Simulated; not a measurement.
**CePt3 (element-swapped structure): how the settings move a relaxation**

How sensitive is a relaxation of CePt3 (element-swapped structure) to its settings? A reference run comes first, then four runs with altered input.

Program: an electronic-structure code. Level of theory: reference: DFT PBEsol, plane waves, PAW, scalar-relativistic, no spin polarisation. These are calculated values, not measurements.

### 1 Starting point

It takes space group Pm-3m (No. 221, cubic). Conventional cell: a = 4.280 Å, b = 4.280 Å, c = 4.280 Å, α = 90.00°, β = 90.00°, γ = 90.00°. Ce (site symmetry m-3m) is surrounded by 12 Pt at 3.03 Å. Around Pt (site symmetry 4/mmm) lie 4 Ce at 3.03 Å and 8 Pt at 3.03 Å.

Structure file:

```
CELL_PARAMETERS angstrom
4.27957 0.00000 0.00000
0.00000 4.27957 0.00000
0.00000 0.00000 4.27957
ATOMIC_POSITIONS crystal
Ce 0.00000 0.00000 0.00000
Pt 0.00000 0.50000 0.50000
Pt 0.50000 0.00000 0.50000
Pt 0.50000 0.50000 0.00000
```

### 2 Baseline

Contents of input.yaml:

```yaml
crystal:
  lattice:
    - [4.279571, 0.0, 0.0]
    - [0.0, 4.279571, 0.0]
    - [0.0, 0.0, 4.279571]
  atoms:
    - { symbol: Ce, position: [0.0, 0.0, 0.0] }
    - { symbol: Pt, position: [0.0, 0.5, 0.5] }
    - { symbol: Pt, position: [0.5, 0.0, 0.5] }
    - { symbol: Pt, position: [0.5, 0.5, 0.0] }
  symmetry: { tolerance: 0.0003 }
kpoints:
  mp_grid: { grid: [4, 4, 4], shift: [0, 0, 0] }
magnetization:
  spin_polarized: false
scf:
  occupations: { method: fermi_dirac }
hamiltonian:
  pseudopotentials: { kind: paw }
  xc: pbesol
basis:
  ecutwfc: 420
output:
  forces: true
  stress: true
  eigenvalues: true
  write_density: true
  write_potential: true
  elf: true
  volumetric_format: npy
relax:
  max_steps: 40
  cell: {}
```

Command:

```sh
> dft run input.yaml --threads 1 --pin off --max-ram 2560MiB --backend cpu --events-out ev --progress --plain --runs-dir out
```

What it wrote, shortened:

```text
Warning: RAYON_NUM_THREADS=1 ignored (pool sized by the plan → 1); use --threads N
band count auto-derived: 43 (N_el = 66.0; filled up to band 33; 40 by the electrons, moments and atoms)
[...]
Pseudopotentials: kind: paw
Pseudopotential: Ce, paw, valence charge 12, recommended cutoff 420 eV (normal), Ce.paw
Pseudopotential: Pt, paw, valence charge 18, recommended cutoff 420 eV (normal), Pt.paw
Functional definition: PBEsol
[...]
Crystal: 4 atoms, lattice volume = 78.379 Å³
Basis set: ecut = 420 eV, 1551 PW (Γ), exchange–correlation on 60×60×60 points (8 copies of the dense FFT grid, shifted against one another)
Bands: 43, of which v1, the nominal top of the filled ones, is band 33 counted from 1 (32 counted from 0)
Symmetry: 48 space group operations
Space group: Pm-3m (ITA 221), of the structure as read, at distance tolerance 1.3e-3 Å
k-points: 10 of 64
[...]
SCF iter   1: F=—  HF=-43639.514138 eV  |F-HF|=—  |Δ(HF+E_count)|=         —  Δρ=1.25e-2  dr2=1.27e-1  ethr=1.77e-3  ⟨swp⟩=5.0  Hψ=1497  notcnv=0
[...]
relax step   1: F+E_penalty+E_count = -43639.49385780 eV  Δ(F+E_penalty+E_count) = +0.000e0 eV  max|allowed force component| = 2.545e-28 eV/Å  Δτ_max = 0.0000 Å  P = -17.384 GPa  Ω = 78.379 Å³  (7 SCF iters, dr2 threshold 1.00e-7 eV, accepted)
[...]
SCF converged after 6 iterations
Free energy (F): -43640.037877 eV
[...]
E sigma→0 (E₀):  -43639.981391 eV
Entropy (-TS):   -0.112971 eV (-28.243 meV/atom)
Fermi energy:    21.305270 eV
[...]
--- Forces (eV/Å), atoms counted from 1 ---
  atom   1  Ce     0.00000000     0.00000000    -0.00000000
  atom   2  Pt    -0.00000000    -0.00000000     0.00000000
  atom   3  Pt    -0.00000000     0.00000000     0.00000000
  atom   4  Pt     0.00000000     0.00000000    -0.00000000
[...]
--- Stress (GPa, compression-positive) ---
        0.009348       0.000000      -0.000000
        0.000000       0.009348       0.000000
       -0.000000       0.000000       0.009348
  P = ⅓ Tr σ = 0.0093 GPa (0.093 kbar)
--- Band table (eV; the first three rows and the last of 10) ---
[...]
--- Relaxed structure (5 steps of the walk, 5 accepted, 1 SCFs on fresh bases) ---
  F+E_penalty+E_count = -43640.03787673 eV   max|allowed force component| = 9.729e-30 eV/Å   (the final SCF, on the basis selected at the relaxed cell)
  cell:  # Å, volume = 69.5269 Å³
    - [4.111979037015556, 4.072539361568843e-34, 6.078716386972212e-34]
    - [1.8256210931170677e-34, 4.111979037015556, -2.5679065925163143e-34]
    - [2.1807144266134638e-33, -2.5679065925163143e-34, 4.111979037015555]
  atoms:
    - { symbol: Ce, position: [-3.465221297130494e-33, 4.650296978832553e-34, 3.1502011792094245e-34] }
    - { symbol: Pt, position: [1.3350852616648074e-33, 0.5, 0.5] }
    - { symbol: Pt, position: [0.5, -1.395089093649859e-33, 0.5] }
    - { symbol: Pt, position: [0.5, 0.5, -2.8501820192846983e-34] }
```

Run time: 12 s. Hardware: 1 thread of Arm Neoverse V2, shared host; peak memory 0.36 GiB.

### 3 Changed: mixing.algorithm broyden, mixing.beta 0.05, mixing.ndim 2

input.yaml, as its differences from that of step 2:

```diff
@@ -17,2 +17,3 @@
   occupations: { method: fermi_dirac }
+  mixing: { algorithm: broyden, beta: 0.05, ndim: 2 }
 hamiltonian:
@@ -26,6 +27,2 @@
   eigenvalues: true
-  write_density: true
-  write_potential: true
-  elf: true
-  volumetric_format: npy
 relax:
```

Command:

```sh
> dft run input.yaml --threads 1 --pin off --max-ram 2560MiB --backend cpu --events-out ev --progress --plain --runs-dir out
```

What it wrote, shortened:

```text
Warning: RAYON_NUM_THREADS=1 ignored (pool sized by the plan → 1); use --threads N
band count auto-derived: 43 (N_el = 66.0; filled up to band 33; 40 by the electrons, moments and atoms)
[...]
[... 4 set-up lines as earlier in the session ...]
[...]
Crystal: 4 atoms, lattice volume = 78.379 Å³
Basis set: ecut = 420 eV, 1551 PW (Γ), exchange–correlation on 60×60×60 points (8 copies of the dense FFT grid, shifted against one another)
Bands: 43, of which v1, the nominal top of the filled ones, is band 33 counted from 1 (32 counted from 0)
[... 2 set-up lines as earlier in the session ...]
k-points: 10 of 64
[...]
  atom   4  Pt     0.00000000     0.00000000     0.00000000
[...]
--- Stress (GPa, compression-positive) ---
        0.010306       0.000000      -0.000000
        0.000000       0.010306      -0.000000
       -0.000000      -0.000000       0.010306
  P = ⅓ Tr σ = 0.0103 GPa (0.103 kbar)
--- Band table (eV; the first three rows and the last of 10) ---
[...]
--- Relaxed structure (5 steps of the walk, 5 accepted, 1 SCFs on fresh bases) ---
  F+E_penalty+E_count = -43640.03787680 eV   max|allowed force component| = 1.689e-29 eV/Å   (the final SCF, on the basis selected at the relaxed cell)
  cell:  # Å, volume = 69.5265 Å³
    - [4.111972459208277, 8.656653864615543e-34, -1.9459917146412697e-34]
    - [1.3792467049648171e-33, 4.111972459208277, 0.0]
    - [-1.3040150665121906e-34, 0.0, 4.111972459208277]
  atoms:
    - { symbol: Ce, position: [-1.0200651437439815e-33, 5.850373618531976e-34, 1.800114959548154e-34] }
    - { symbol: Pt, position: [-3.570038550917247e-46, 0.5, 0.5] }
    - { symbol: Pt, position: [0.5, 1.0500670597368856e-34, 0.5] }
    - { symbol: Pt, position: [0.5, 0.5, 1.2000766396991745e-34] }
```

Run time: 24 s. Hardware: 1 thread of Arm Neoverse V2, shared host; peak memory 0.34 GiB.

With the changed mixing the energy agrees within 0.5 meV/atom.

### 4 Variant: mp_grid.shift [0.5, 0.5, 0.5]

input.yaml, as its differences from that of step 2:

```diff
@@ -12,3 +12,3 @@
 kpoints:
-  mp_grid: { grid: [4, 4, 4], shift: [0, 0, 0] }
+  mp_grid: { grid: [4, 4, 4], shift: [0.5, 0.5, 0.5] }
 magnetization:
@@ -26,6 +26,2 @@
   eigenvalues: true
-  write_density: true
-  write_potential: true
-  elf: true
-  volumetric_format: npy
 relax:
```

Command:

```sh
> dft run input.yaml --threads 1 --pin off --max-ram 2560MiB --backend cpu --events-out ev --progress --plain --runs-dir out
```

What it wrote, shortened:

```text
Warning: RAYON_NUM_THREADS=1 ignored (pool sized by the plan → 1); use --threads N
band count auto-derived: 43 (N_el = 66.0; filled up to band 33; 40 by the electrons, moments and atoms)
[...]
[... 4 set-up lines as earlier in the session ...]
[...]
Crystal: 4 atoms, lattice volume = 78.379 Å³
Basis set: ecut = 420 eV, 1551 PW (Γ), exchange–correlation on 60×60×60 points (8 copies of the dense FFT grid, shifted against one another)
Bands: 43, of which v1, the nominal top of the filled ones, is band 33 counted from 1 (32 counted from 0)
[... 2 set-up lines as earlier in the session ...]
k-points: 4 of 64
[...]
--- Stress (GPa, compression-positive) ---
        0.011272      -0.000000      -0.000000
       -0.000000       0.011272      -0.000000
       -0.000000      -0.000000       0.011272
  P = ⅓ Tr σ = 0.0113 GPa (0.113 kbar)
--- Band table (eV) ---
[...]
--- Relaxed structure (5 steps of the walk, 5 accepted, 1 SCFs on fresh bases) ---
  F+E_penalty+E_count = -43640.11465740 eV   max|allowed force component| = 1.141e-28 eV/Å   (the final SCF, on the basis selected at the relaxed cell)
  cell:  # Å, volume = 69.6044 Å³
    - [4.113506749718898, -2.7604995869550378e-33, -2.3131221102900866e-33]
    - [-2.5037089277034066e-33, 4.113506749718898, 0.0]
    - [-2.441517439915902e-33, 0.0, 4.113506749718898]
  atoms:
    - { symbol: Ce, position: [-1.78511400155229e-33, 1.1850756817025649e-33, -1.5000957996223506e-35] }
    - { symbol: Pt, position: [2.655169565333829e-33, 0.49999999999999994, 0.49999999999999994] }
    - { symbol: Pt, position: [0.49999999999999994, -7.350469418153886e-34, 0.49999999999999994] }
    - { symbol: Pt, position: [0.49999999999999994, 0.49999999999999994, -1.350086219661497e-34] }
```

It took 6.2 s on 1 thread of Arm Neoverse V2, shared host; peak memory 0.33 GiB.

Changing the k-point mesh moves the energy by -19.2 meV/atom, and a gap of 0.24 eV opens on the mesh and the final volume goes from 69.53 to 69.60 Å³. The energy is not variational in the mesh, so the sign tells nothing. A gap read on a mesh depends on which points the mesh holds, and a coarse mesh shifts the density too.

### 5 Variant: chi_scale 0.1, ecutwfc 400 eV

input.yaml, as its differences from that of step 2:

```diff
@@ -17,2 +17,3 @@
   occupations: { method: fermi_dirac }
+  initial_density: { chi_scale: 0.1 }
 hamiltonian:
@@ -21,3 +22,3 @@
 basis:
-  ecutwfc: 420
+  ecutwfc: "400 eV"
 output:
@@ -26,6 +27,2 @@
   eigenvalues: true
-  write_density: true
-  write_potential: true
-  elf: true
-  volumetric_format: npy
 relax:
```

Command:

```sh
> dft run input.yaml --threads 1 --pin off --max-ram 2560MiB --backend cpu --events-out ev --progress --plain --runs-dir out
```

What it wrote, shortened:

```text
Warning: basis.ecutwfc = 400 eV is below the records' recommended 420 eV, and the density's cutoff is lower with it unless basis.ecutrho_ratio is high enough to keep the records' density cutoff: compare with a run at a higher cutoff
Warning: RAYON_NUM_THREADS=1 ignored (pool sized by the plan → 1); use --threads N
band count auto-derived: 43 (N_el = 66.0; filled up to band 33; 40 by the electrons, moments and atoms)
[...]
[... 4 set-up lines as earlier in the session ...]
[...]
Crystal: 4 atoms, lattice volume = 78.379 Å³
Basis set: ecut = 400 eV, 1365 PW (Γ), exchange–correlation on 60×60×60 points (8 copies of the dense FFT grid, shifted against one another)
Bands: 43, of which v1, the nominal top of the filled ones, is band 33 counted from 1 (32 counted from 0)
[... 1 set-up line as earlier in the session ...]
[...]
  atom   4  Pt    -0.00000000     0.00000000    -0.00000000
[...]
--- Stress (GPa, compression-positive) ---
        0.021206      -0.000000       0.000000
       -0.000000       0.021206      -0.000000
        0.000000      -0.000000       0.021206
  P = ⅓ Tr σ = 0.0212 GPa (0.212 kbar)
--- Band table (eV; the first three rows and the last of 10) ---
[...]
--- Relaxed structure (5 steps of the walk, 5 accepted, 1 SCFs on fresh bases) ---
  F+E_penalty+E_count = -43640.03644846 eV   max|allowed force component| = 2.903e-28 eV/Å   (the final SCF, on the basis selected at the relaxed cell)
  cell:  # Å, volume = 69.5261 Å³
    - [4.111964654229095, -9.509279100411975e-34, 2.3733074210521877e-33]
    - [-6.299395859766584e-34, 4.111964654229095, 2.5679065925163143e-34]
    - [2.3091097562392798e-33, 2.5679065925163143e-34, 4.111964654229095]
  atoms:
    - { symbol: Ce, position: [-2.040130287488193e-33, 2.700172439322544e-34, -1.800114959548333e-34] }
    - { symbol: Pt, position: [2.1001341194729582e-33, 0.5000000000000001, 0.5000000000000001] }
    - { symbol: Pt, position: [0.5000000000000001, -1.5000957996236899e-34, 0.5000000000000001] }
    - { symbol: Pt, position: [0.5000000000000001, 0.5000000000000001, -1.2000766396988929e-34] }
```

Wall time 11 s (1 thread of Arm Neoverse V2, shared host); peak memory 0.34 GiB.

Changing the start and cutoff hardly moves the energy: +0.4 meV/atom.

### 6 Changed: occupations.method gaussian, occupations.width 0.3

input.yaml, as its differences from that of step 2:

```diff
@@ -16,3 +16,3 @@
 scf:
-  occupations: { method: fermi_dirac }
+  occupations: { method: gaussian, width: 0.3 }
 hamiltonian:
@@ -26,6 +26,2 @@
   eigenvalues: true
-  write_density: true
-  write_potential: true
-  elf: true
-  volumetric_format: npy
 relax:
```

Command:

```sh
> dft run input.yaml --threads 1 --pin off --max-ram 2560MiB --backend cpu --events-out ev --progress --plain --runs-dir out
```

What it wrote, shortened:

```text
Warning: RAYON_NUM_THREADS=1 ignored (pool sized by the plan → 1); use --threads N
[...]
band count auto-derived: 43 (N_el = 66.0; filled up to band 33; 40 by the electrons, moments and atoms)
[...]
[... 4 set-up lines as earlier in the session ...]
[...]
Crystal: 4 atoms, lattice volume = 78.379 Å³
Basis set: ecut = 420 eV, 1551 PW (Γ), exchange–correlation on 60×60×60 points (8 copies of the dense FFT grid, shifted against one another)
Bands: 43, of which v1, the nominal top of the filled ones, is band 33 counted from 1 (32 counted from 0)
[... 2 set-up lines as earlier in the session ...]
k-points: 10 of 64
[...]
--- Stress (GPa, compression-positive) ---
        0.009305      -0.000000      -0.000000
       -0.000000       0.009305       0.000000
       -0.000000       0.000000       0.009305
  P = ⅓ Tr σ = 0.0093 GPa (0.093 kbar)
--- Band table (eV; the first three rows and the last of 10) ---
[...]
--- Relaxed structure (5 steps of the walk, 5 accepted, 1 SCFs on fresh bases) ---
  F+E_penalty+E_count = -43640.04783882 eV   max|allowed force component| = 1.893e-29 eV/Å   (the final SCF, on the basis selected at the relaxed cell)
  cell:  # Å, volume = 69.5332 Å³
    - [4.112103415683435, -5.095689644524561e-34, 1.9459917146412697e-34]
    - [-5.095689644524561e-34, 4.112103415683435, 0.0]
    - [-1.602935443297293e-33, -1.2839532962581572e-34, 4.112103415683435]
  atoms:
    - { symbol: Ce, position: [-6.000383198497641e-35, 1.8001149595480333e-34, -6.000383198495795e-35] }
    - { symbol: Pt, position: [5.400344878644435e-34, 0.5, 0.5] }
    - { symbol: Pt, position: [0.5, 1.8001149595487308e-34, 0.5] }
    - { symbol: Pt, position: [0.5, 0.5, 6.000383198494752e-35] }
```

Wall time 11 s (1 thread of Arm Neoverse V2, shared host); peak memory 0.35 GiB.

Changing the smearing hardly moves the energy: 0.0 meV/atom.

### 7 All runs together

```
                                                         run     ending       energy change  pressure (GPa)  gap (eV)  force (eV/Å)  cycles   time
                                                   reference  converged                   0             0.0      0.00          0.00      38   12 s
1: mixing.algorithm broyden, mixing.beta 0.05, mixing.ndim 2  converged        0.0 meV/atom             0.0      0.00          0.00     159   24 s
                            2: mp_grid.shift [0.5, 0.5, 0.5]  converged      -19.2 meV/atom             0.0      0.24          0.00      37  6.2 s
                            3: chi_scale 0.1, ecutwfc 400 eV  converged       +0.4 meV/atom             0.0      0.00          0.00      40   11 s
       4: occupations.method gaussian, occupations.width 0.3  converged  0.0 meV/atom (σ→0)             0.0      0.00          0.00       -   11 s
```

Times don't compare one to one where runs were asked for different outputs or read a saved state (see the inputs); cycles may leave out searches for a lower state.

Run 3 ran under the cutoff that the potentials recommend, as the log warns, so basis error is mixed into its values. Of the variants the dearest is «mixing.algorithm broyden, mixing.beta 0.05, mixing.ndim 2» (24 s), the cheapest «mp_grid.shift [0.5, 0.5, 0.5]» (6.2 s), on a shared host. The reference leaves spin out although Ce can carry a moment, so its state need not be the lowest.

Caveats on the reference run: its f shells have neither a U nor exact exchange and are poorly placed; its mesh is coarse for a cell with so small a gap or none.
